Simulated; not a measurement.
# Sb2O3: one candidate structure

Where does Sb2O3 go from the start given, structure listed in a database for this formula (Pccn, No. 56)?

Program: an electronic-structure code. Level of theory: DFT PBE, scalar-relativistic, plane waves, PAW. These are calculated values, not measurements.

### 1 The structure to begin with

It takes space group Pccn (No. 56, orthorhombic). Conventional cell: a = 4.964 Å, b = 12.379 Å, c = 5.403 Å, α = 90.00°, β = 90.00°, γ = 90.00°. Around Sb (site symmetry 1) lie 3 O at 2.00 to 2.04 Å. Around O (site symmetry 2) lie 2 Sb at 2.04 Å. O (site symmetry 1) is surrounded by 2 Sb at 2.00 to 2.03 Å.

Coordinates:

```cif
data_structure
_symmetry_space_group_name_H-M 'Pccn'
_symmetry_Int_Tables_number 56
_cell_length_a 4.9636
_cell_length_b 12.3794
_cell_length_c 5.4028
_cell_angle_alpha 90.000
_cell_angle_beta 90.000
_cell_angle_gamma 90.000
_cell_volume 331.98
loop_
_atom_site_label
_atom_site_type_symbol
_atom_site_symmetry_multiplicity
_atom_site_Wyckoff_symbol
_atom_site_fract_x
_atom_site_fract_y
_atom_site_fract_z
_atom_site_occupancy
Sb1 Sb 8 e 0.95853 0.87261 0.17776 1
O1 O 4 c 0.75000 0.75000 0.01533 1
O2 O 8 e 0.85086 0.94201 0.85249 1
```

(A quick probe on a coarse mesh, which set the mesh and smearing, is not shown.)

### 3 Coarse relaxation

Input file input.yaml:

```yaml
crystal:
  lattice:
    - [4.96361487, 0.0, 0.0]
    - [0.0, 12.37936514, 0.0]
    - [0.0, 0.0, 5.40283676]
  atoms:
    - { symbol: Sb, position: [0.9585259, 0.87261043, 0.17775842] }
    - { symbol: Sb, position: [0.4585259, 0.12738957, 0.32224158] }
    - { symbol: Sb, position: [0.5414741, 0.62738957, 0.17775842] }
    - { symbol: Sb, position: [0.0414741, 0.37261043, 0.32224158] }
    - { symbol: Sb, position: [0.0414741, 0.12738957, 0.82224158] }
    - { symbol: Sb, position: [0.5414741, 0.87261043, 0.67775842] }
    - { symbol: Sb, position: [0.4585259, 0.37261043, 0.82224158] }
    - { symbol: Sb, position: [0.9585259, 0.62738957, 0.67775842] }
    - { symbol: O, position: [0.75, 0.75, 0.01533246] }
    - { symbol: O, position: [0.25, 0.25, 0.48466754] }
    - { symbol: O, position: [0.25, 0.25, 0.98466754] }
    - { symbol: O, position: [0.75, 0.75, 0.51533246] }
    - { symbol: O, position: [0.85085753, 0.94200839, 0.85249198] }
    - { symbol: O, position: [0.35085753, 0.05799161, 0.64750802] }
    - { symbol: O, position: [0.64914247, 0.55799161, 0.85249198] }
    - { symbol: O, position: [0.14914247, 0.44200839, 0.64750802] }
    - { symbol: O, position: [0.14914247, 0.05799161, 0.14750802] }
    - { symbol: O, position: [0.64914247, 0.94200839, 0.35249198] }
    - { symbol: O, position: [0.35085753, 0.44200839, 0.14750802] }
    - { symbol: O, position: [0.85085753, 0.55799161, 0.35249198] }
basis:
  ecutwfc: 420
kpoints:
  mp_grid: { grid: [4, 2, 4] }
hamiltonian:
  xc: pbe
scf:
  occupations: { method: gaussian, width: 0.1 }
  lower_state_search: "off"
output:
  forces: true
  stress: true
  eigenvalues: true
relax:
  adjacent_minimum: "off"
  f_tol: 0.04
  max_steps: 70
  cell: { stress_tol: 0.4 }
```

Run with:

```console
$ dft run input.yaml --threads 1 --pin off --max-ram 2560MiB --backend cpu --events-out ev --progress --plain --runs-dir out
```

The session goes on with these runs: full relaxation.

Before running it: what results should come out?

The runs gave:

Formation energies count from the elements, computed with the same settings in runs not shown here.

| quantity | value |
| --- | --- |
| cell | a = 5.250 Å, b = 12.709 Å, c = 5.538 Å, α = 90.00°, β = 90.00°, γ = 90.00° |
| space group | Pccn (No. 56) |
| volume | 18.48 Å³/atom |
| gap on the mesh | 2.31 eV |
| formation energy from the elements | -1.283 eV/atom |

What this shows: The space group stayed Pccn, and from the first guess the volume went from 16.60 to 18.48 Å³/atom. With -1.28 eV/atom it lies under the elements, which doesn't yet make it stable against other compounds of them. These runs have no spin-orbit coupling; with Sb it would split and shift bands.

These are semilocal Kohn-Sham gaps, which aren't the measured quantity. Such gaps usually fall short of the measured ones; spin-orbit coupling, left out here, narrows gaps with Sb, so the two errors partly cancel.

Wall times with 20 atoms in the input: PBE single point, 42 s; PBE cell relaxation (2 runs), 5.4 to 12 min each. They ran on one thread of Intel Xeon Platinum 8259CL (Skylake/Cascade Lake). The times give a sense of scale, and aren't a controlled comparison. The hosts were shared with other jobs. The program was a development build.
